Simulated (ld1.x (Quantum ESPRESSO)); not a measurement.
# Tm: generating and testing an ultrasoft potential

Aim: build the potential from the settings below, then test how well it stands in for the atom: other configurations, scattering, ghost states and the plane-wave cutoff that it needs.

Program: ld1.x (Quantum ESPRESSO) 7.5. Reference atom: LDA (PW92), scalar-relativistic, spherical and spin-unpolarised. All values are calculated.

### Step 1. Starting point

Typed settings, in words:

```
element                 : thulium (Tm, Z = 69)
type                    : ultrasoft
frozen core             : [Kr] 4d10
valence charge          : 23
reference configuration : 4f12.5 5s2 5p6 5d0.5 6s2 6p0
partial waves           : 5s (bound): rcut 1.60, rcutus 2.05 bohr; 6s (bound): rcut 1.60, rcutus 2.05 bohr; 5p (bound): rcut 2.50, rcutus 2.85 bohr; 6p (bound, empty): rcut 2.50, rcutus 2.85 bohr; 5d (bound): rcut 3.05, rcutus 3.80 bohr; 5d channel at 0.6 Ry: rcut 3.05, rcutus 3.80 bohr; 4f (bound): rcut 0.85, rcutus 1.15 bohr; 4f channel at 0.45 Ry: rcut 0.85, rcutus 1.15 bohr
local potential         : all-electron potential smoothed inside 2.70 bohr (lloc = -1)
core correction         : not asked for
augmentation charge     : PSQ, inside the norm-conserving radii
```

The nodes and maxima of the atom's own shells, from an earlier all-electron run, set the scale for the radii.

All-electron outer shells of the reference configuration (LDA (PW92), scalar-relativistic, ld1.x):

| shell | level (eV) | outermost node (bohr) | outermost maximum (bohr) |
| --- | --- | --- | --- |
| 4p | -329.35 | 0.26 | 0.49 |
| 4d | -175.04 | 0.24 | 0.50 |
| 5s | -55.73 | 0.59 | 1.08 |
| 5p | -28.85 | 0.63 | 1.24 |
| 4f | -6.47 | – | 0.49 |
| 6s | -4.39 | 1.48 | 3.17 |
| 5d | -1.57 | 0.71 | 1.97 |
| 6p | -1.32 | 1.81 | 4.50 |

### Step 2. Generation

Tm.in

```
 &input
   title='Tm', zed=69., rel=1, dft='PW', iswitch=3,
   config='[Xe] 4f12.5 5d0.5 6s2 6p0',
   nld=4, rlderiv=4.10, eminld=-6.0, emaxld=5.0, deld=0.02
 /
 &inputp
   pseudotype=3, tm=.true., lloc=-1, rcloc=2.70,
   nlcc=.false.,
   which_augfun='PSQ', rmatch_augfun_nc=.true.,
   file_pseudopw='Tm.UPF', file_wfcaegen='ae.wfc', file_wfcncgen='nc.wfc', file_beta='beta', file_chi='chi', file_wfcusgen='us.wfc'
 /
8
5S  1  0   2.00   0.00  1.60  2.05  0.0
6S  2  0   2.00   0.00  1.60  2.05  0.0
5P  2  1   6.00   0.00  2.50  2.85  0.0
6P  3  1   0.00   0.00  2.50  2.85  0.0
5D  3  2   0.50   0.00  3.05  3.80  0.0
5D  3  2   0.00   0.60  3.05  3.80  0.0
4F  4  3  12.50   0.00  0.85  1.15  0.0
4F  4  3   0.00   0.45  0.85  1.15  0.0
 &test
   configts(1)='4f12.5 5s2 5p6 5d0.5 6s2 6p0'
 /
```

On the command line:

```console
$ ld1.x < Tm.in > Tm.out
```

What the program wrote to Tm.out (without the banner and most projector matrices):

```text
     Program LD1 v.7.5
     --------------------------- All-electron run ----------------------------

     Tm
     scalar relativistic calculation

     atomic number is 69.00
     dft =PW   lsd =0 sic =0 latt =0  beta=0.20 tr2=1.0E-14
     Exchange-correlation= PW
                           (   1   4   0   0   0   0   0)
     mesh =1269 r(mesh) = 101.07810 a.u. xmin = -7.00 dx = 0.01250
     1 Ry =  13.60569312 eV, c = 137.03599908

     n l     nl                  e(Ry)          e(Ha)          e(eV)
     1 0     1S 1( 2.00)     -4354.2356     -2177.1178    -59242.3928
     2 0     2S 1( 2.00)      -734.9257      -367.4629     -9999.1741
     2 1     2P 1( 6.00)      -649.1628      -324.5814     -8832.3099
     3 0     3S 1( 2.00)      -165.3544       -82.6772     -2249.7616
     3 1     3P 1( 6.00)      -139.3886       -69.6943     -1896.4791
     4 0     4S 1( 2.00)       -32.7473       -16.3736      -445.5494
     4 1     4P 1( 6.00)       -24.2068       -12.1034      -329.3497
     3 2     3D 1(10.00)      -107.2746       -53.6373     -1459.5460
     5 0     5S 1( 2.00)        -4.0959        -2.0480       -55.7279
     5 1     5P 1( 6.00)        -2.1206        -1.0603       -28.8526
     4 2     4D 1(10.00)       -12.8654        -6.4327      -175.0431
     4 3     4F 1(12.50)        -0.4758        -0.2379        -6.4731
     5 2     5D 1( 0.50)        -0.1157        -0.0579        -1.5747
     6 0     6S 1( 2.00)        -0.3224        -0.1612        -4.3871
     6 1     6P 1( 0.00)        -0.0967        -0.0484        -1.3162

     final scf error:  5.5E-15 reached in  30 iterations

     Etot =  -27117.917269 Ry,  -13558.958635 Ha, -368958.060500 eV

     Ekin =   29472.275312 Ry,   14736.137656 Ha,  400990.733536 eV
     Encl =  -66655.975757 Ry,  -33327.987878 Ha, -906900.750959 eV
     Eh   =   10618.786424 Ry,    5309.393212 Ha,  144475.949430 eV
     Exc  =    -553.003249 Ry,    -276.501625 Ha,   -7523.992507 eV

     normalization and overlap integrals

     s(1S/1S) =  1.000000  <r> =   0.0200  <r2> =    0.0005  r(max) =   0.0126
     s(2S/2S) =  1.000000  <r> =   0.0849  <r2> =    0.0085  r(max) =   0.0718
     s(2P/2P) =  1.000000  <r> =   0.0754  <r2> =    0.0069  r(max) =   0.0588
     s(3S/3S) =  1.000000  <r> =   0.2212  <r2> =    0.0559  r(max) =   0.2026
     s(3P/3P) =  1.000000  <r> =   0.2205  <r2> =    0.0563  r(max) =   0.2001
     s(4S/4S) =  1.000000  <r> =   0.4979  <r2> =    0.2800  r(max) =   0.4623
     s(4P/4P) =  1.000000  <r> =   0.5284  <r2> =    0.3179  r(max) =   0.4860
     s(3D/3D) =  1.000000  <r> =   0.1999  <r2> =    0.0469  r(max) =   0.1638
     s(5S/5S) =  1.000000  <r> =   1.2215  <r2> =    1.6824  r(max) =   1.0815
     s(5P/5P) =  1.000000  <r> =   1.4569  <r2> =    2.4237  r(max) =   1.2410
     s(4D/4D) =  1.000000  <r> =   0.5711  <r2> =    0.3789  r(max) =   0.4983
     s(4F/4F) =  1.000000  <r> =   0.7813  <r2> =    0.8309  r(max) =   0.4921
     s(5D/5D) =  1.000000  <r> =   3.1352  <r2> =   12.6393  r(max) =   1.9707
     s(6S/6S) =  1.000000  <r> =   3.7969  <r2> =   16.4572  r(max) =   3.1689
     s(6P/6P) =  1.000000  <r> =   5.5317  <r2> =   35.4438  r(max) =   4.4969

     ------------------------ End of All-electron run ------------------------

     --------------------- Generating US pseudopotential ---------------------

      Generating local potential from pseudized AE potential:
      Matching radius rcloc =   2.7000

      Local pseudo, rcloc= 2.694 Estimated cut-off energy=     3.39 Ry
      Wfc-us  5S rcutus= 2.046  Estimated cut-off energy=    13.27 Ry
      Wfc-us  6S rcutus= 2.046  Estimated cut-off energy=    26.90 Ry
      Wfc-us  5P rcutus= 2.832  Estimated cut-off energy=    10.98 Ry
      Wfc-us  6P rcutus= 2.832  Estimated cut-off energy=    20.65 Ry
      Wfc-us  5D rcutus= 3.822  Estimated cut-off energy=     7.89 Ry
      Wfc-us  5D rcutus= 3.822  Estimated cut-off energy=    14.74 Ry
      Wfc-us  4F rcutus= 1.151  Estimated cut-off energy=   119.72 Ry
      Wfc-us  4F rcutus= 1.151  Estimated cut-off energy=   133.35 Ry

     Q pseudized with Bessel functions
     Expected ecutrho=     769.5986 due to l1=  3   l2=  3

     ------------------- End of pseudopotential generation -------------------

     [... the all-electron block is printed once more ...]


     Computing logarithmic derivative in   4.09458
     Computing logarithmic derivative in   4.09458
     Computing the partial wave expansion
     R is outside the sphere for l=    0 j= 0.00
     R is outside the sphere for l=    0 j= 0.00
     R is outside the sphere for l=    1 j= 0.00
     R is outside the sphere for l=    1 j= 0.00
     R is outside the sphere for l=    2 j= 0.00
     R is outside the sphere for l=    2 j= 0.00
     R is outside the sphere for l=    3 j= 0.00
     R is outside the sphere for l=    3 j= 0.00

     ---------------------- Testing the pseudopotential ----------------------

     Tm
     scalar relativistic calculation

     atomic number is 69.00   valence charge is 23.00
     dft =PW   lsd =0 sic =0 latt =0  beta=0.20 tr2=1.0E-14
     mesh =1269 r(mesh) = 101.07810 xmin = -7.00 dx = 0.01250

     n l     nl             e AE (Ry)        e PS (Ry)    De AE-PS (Ry)
     4 3     4F   1(12.50)       -0.47576       -0.47571       -0.00005
     1 0     5S   1( 2.00)       -4.09593       -4.09589       -0.00004
     2 1     5P   1( 6.00)       -2.12063       -2.12059       -0.00003
     3 2     5D   1( 0.50)       -0.11574       -0.11573       -0.00001
     2 0     6S   1( 2.00)       -0.32244       -0.32244       -0.00001
     3 1     6P   1( 0.00)       -0.09674       -0.09674        0.00000

     eps = 5.7E-16  iter =  6

     Etot =  -27117.917269 Ry,  -13558.958635 Ha, -368958.060500 eV
     Etotps =  -443.223152 Ry,    -221.611576 Ha,   -6030.358189 eV

     Ekin =     125.524954 Ry,      62.762477 Ha,    1707.854007 eV
     Encl =    -893.690732 Ry,    -446.845366 Ha,  -12159.281849 eV
     Ehrt =     428.289031 Ry,     214.144516 Ha,    5827.169129 eV
     Ecxc =     -39.952040 Ry,     -19.976020 Ha,    -543.575201 eV
     Epseu=     -63.394365 Ry,     -31.697182 Ha,    -862.524275 eV

     ---------------------- End of pseudopotential test ----------------------
```

Run time: 1.9 s. Hardware: 1 thread, shared host. (Generation and the later configuration tests together.)

All-electron and pseudo partial waves u(r) = r·R(r), from the program's wave files:

| r (bohr) | 6p AE | 6p PS | 5d AE | 5d PS |
| --- | --- | --- | --- | --- |
| 0.190 | 0.0603 | 0.0448 | 0.0810 | 0.0007 |
| 0.380 | -0.1012 | 0.1659 | -0.2071 | 0.0058 |
| 0.570 | -0.0380 | 0.3281 | -0.1506 | 0.0190 |
| 0.760 | 0.0912 | 0.4845 | 0.0504 | 0.0428 |
| 0.950 | 0.1690 | 0.5914 | 0.2403 | 0.0783 |
| 1.140 | 0.1846 | 0.6203 | 0.3807 | 0.1248 |
| 1.330 | 0.1560 | 0.5649 | 0.4733 | 0.1801 |
| 1.520 | 0.1020 | 0.4412 | 0.5290 | 0.2406 |
| 1.710 | 0.0361 | 0.2795 | 0.5585 | 0.3021 |
| 1.900 | -0.0331 | 0.1136 | 0.5699 | 0.3599 |
| 2.090 | -0.1004 | -0.0300 | 0.5690 | 0.4101 |
| 2.280 | -0.1631 | -0.1389 | 0.5602 | 0.4494 |
| 2.470 | -0.2197 | -0.2152 | 0.5463 | 0.4761 |
| 2.660 | -0.2698 | -0.2696 | 0.5292 | 0.4896 |
| 2.850 | -0.3132 | -0.3132 | 0.5102 | 0.4912 |
| 3.040 | -0.3502 | -0.3502 | 0.4901 | 0.4829 |
| 3.230 | -0.3811 | -0.3811 | 0.4694 | 0.4678 |
| 3.420 | -0.4064 | -0.4064 | 0.4486 | 0.4486 |
| 3.610 | -0.4264 | -0.4264 | 0.4279 | 0.4280 |
| 3.800 | -0.4417 | -0.4417 | 0.4075 | 0.4075 |
| 3.990 | -0.4527 | -0.4527 | 0.3874 | 0.3874 |
| 4.180 | -0.4598 | -0.4598 | 0.3678 | 0.3678 |
| 4.370 | -0.4634 | -0.4634 | 0.3487 | 0.3487 |
| 4.560 | -0.4641 | -0.4641 | 0.3302 | 0.3302 |
| 4.750 | -0.4620 | -0.4620 | 0.3123 | 0.3123 |
| 4.940 | -0.4577 | -0.4577 | 0.2951 | 0.2951 |

### Step 3. Transferability test

Tm.test.in

```
 &input
   title='Tm', zed=69., rel=1, dft='PW', iswitch=2,
   config='[Xe] 4f12.5 5d0.5 6s2 6p0'
 /
 &test
   file_pseudo='Tm.UPF', nconf=10,
   configts(1)='4f12.5 5s2 5p6 5d0.5 6s2 6p0',
   configts(2)='4f13 5s2 5p6 5d0 6s2 6p0',
   configts(3)='4f13 5s2 5p6 5d0 6s1 6p0',
   configts(4)='4f13 5s2 5p6 5d0 6s0 6p0',
   configts(5)='4f13 5s2 5p6 5d0 6s1.5 6p0',
   configts(6)='4f11 5s2 5p6 5d0 6s0 6p0',
   configts(7)='4f13 5s2 5p6 5d0.5 6s1.5 6p0',
   configts(8)='4f13 5s2 5p6 5d1 6s1 6p0',
   configts(9)='4f12.5 5s2 5p6 5d0.5 6s2 6p0', lsdts(9)=1,
   configts(10)='4f13 5s2 5p6 5d0 6s2 6p0', lsdts(10)=1
 /
```

On the command line:

```console
$ ld1.x < Tm.test.in > Tm.test.out
```

Tm.test.out, the pseudopotential blocks:

```text
     ---------------------- Testing the pseudopotential ----------------------

     Tm
     scalar relativistic calculation

     atomic number is 69.00   valence charge is 23.00
     dft =PW   lsd =0 sic =0 latt =0  beta=0.20 tr2=1.0E-14
     mesh =1269 r(mesh) = 101.07810 xmin = -7.00 dx = 0.01250

     n l     nl             e AE (Ry)        e PS (Ry)    De AE-PS (Ry)
     4 3     4F   1(12.50)       -0.47576       -0.47571       -0.00005
     1 0     5S   1( 2.00)       -4.09593       -4.09589       -0.00004
     2 1     5P   1( 6.00)       -2.12063       -2.12059       -0.00003
     3 2     5D   1( 0.50)       -0.11574       -0.11573       -0.00001
     2 0     6S   1( 2.00)       -0.32244       -0.32244       -0.00001
     3 1     6P   1( 0.00)       -0.09674       -0.09674        0.00000

     eps = 6.3E-16  iter =  6

     Etot =  -27117.917269 Ry,  -13558.958635 Ha, -368958.060500 eV
     Etotps =  -443.223152 Ry,    -221.611576 Ha,   -6030.358190 eV

     Ekin =     125.524954 Ry,      62.762477 Ha,    1707.854006 eV
     Encl =    -893.690732 Ry,    -446.845366 Ha,  -12159.281849 eV
     Ehrt =     428.289031 Ry,     214.144516 Ha,    5827.169130 eV
     Ecxc =     -39.952040 Ry,     -19.976020 Ha,    -543.575201 eV
     Epseu=     -63.394365 Ry,     -31.697182 Ha,    -862.524275 eV

     ---------------------- End of pseudopotential test ----------------------
```

9 tests gave no usable energy difference (4f13 5s2 5p6 5d0 6s2 6p0; 4f13 5s2 5p6 5d0 6s1 6p0; 4f13 5s2 5p6 5d0 6s0 6p0; 4f13 5s2 5p6 5d0 6s1.5 6p0; others); the test run stopped with "negative rho".

### Step 4. Does it scatter like the atom?

Taken from the files of the generation run. The phase is arctan(r·u′/u) with u = r·R, unwrapped, with energies in Ry. A pole is an energy at which the radial function vanishes at the test radius. The pseudo phase is shifted by a multiple of π to meet the all-electron one at the reference energy. Levels narrower than the energy grid can be missing from the poles. Left out: d, where the overlap operator is not positive , so their phases aren't trusted. The last column is the largest difference on the grid between −1 and +1 Ry.

| channel | radius (bohr) | reference (Ry) | poles AE | poles PS | window around the reference with phases within 0.05 rad (Ry) | largest difference near zero (rad) |
| --- | --- | --- | --- | --- | --- | --- |
| s | 4.09 | -0.32 | -4.09, 0.24, 3.63 | -4.09, 0.24, 3.56 | below 5.0 | 0.001 |
| p | 4.09 | -0.10 | -2.11, 0.96, 4.60 | -2.11, 0.91, 3.22 | below 1.4 | 0.011 |
| f | 4.09 | -0.48 | -0.47, 1.78, 4.63 | -0.47, 1.78, 4.75 | below 2.8 | 0.000 |

Phases (rad) along the scan:

| E (Ry) | p AE | p PS | f AE | f PS |
| --- | --- | --- | --- | --- |
| -6.00 | 1.468 | 1.468 | 1.474 | 1.474 |
| -5.48 | 1.463 | 1.463 | 1.470 | 1.470 |
| -4.96 | 1.457 | 1.457 | 1.465 | 1.465 |
| -4.44 | 1.450 | 1.450 | 1.459 | 1.459 |
| -3.92 | 1.442 | 1.442 | 1.453 | 1.453 |
| -3.40 | 1.431 | 1.431 | 1.445 | 1.445 |
| -2.88 | 1.417 | 1.417 | 1.435 | 1.435 |
| -2.36 | 1.393 | 1.393 | 1.423 | 1.423 |
| -1.84 | -1.761 | -1.761 | 1.407 | 1.407 |
| -1.32 | -1.809 | -1.810 | 1.384 | 1.384 |
| -0.80 | -1.903 | -1.904 | 1.348 | 1.348 |
| -0.28 | -2.270 | -2.270 | -1.849 | -1.849 |
| 0.24 | -4.241 | -4.246 | -2.013 | -2.013 |
| 0.76 | -4.654 | -4.665 | -3.048 | -3.048 |
| 1.28 | -4.783 | -4.818 | -4.492 | -4.492 |
| 1.80 | -4.909 | -5.160 | -4.717 | -4.717 |
| 2.32 | -5.303 | -7.544 | -4.862 | -4.859 |
| 2.84 | -7.317 | -7.791 | -5.309 | -5.264 |
| 3.36 | -7.688 | -7.871 | -7.487 | -7.443 |
| 3.88 | -7.785 | -7.932 | -7.746 | -7.732 |
| 4.40 | -7.838 | -8.010 | -7.828 | -7.818 |
| 4.92 | -7.878 | -8.186 | -7.883 | -7.870 |

### Step 5. Plane-wave convergence, by spherical Bessel functions

A separate test, outside the generator: the pseudo-atom's Hamiltonian at the reference potential is diagonalised in spherical Bessel functions j_l(qr) that vanish at 20 bohr, with q² up to the cutoff.

No cutoffs are read. The overlap operator is not positive in d (lowest eigenvalue -0.017), so the test is not defined there. The ghost test is not conclusive.

### Step 6. Results

| quantity | value |
| --- | --- |
| cutoffs | not determined |
| bound ghosts | not determined |
| configuration tests | no usable energy difference |
| largest phase difference near zero energy, channels read | 0.011 rad |
| lowest eigenvalue of the overlap (Bessel basis) | -0.017 (d) |
| density cutoff estimated by the generator | 770 Ry |

What this shows: The overlap operator is not positive definite in d, so a plane-wave run would break down once the basis is large enough. The test run broke off, so later configurations gave nothing; no test gave an energy difference. No cutoffs are read. Ghosts could not be judged. Near zero energy the phases of the channels with partial waves that could be evaluated agree within 0.011 rad. These are tests on the free atom; a crystal test is still owed.
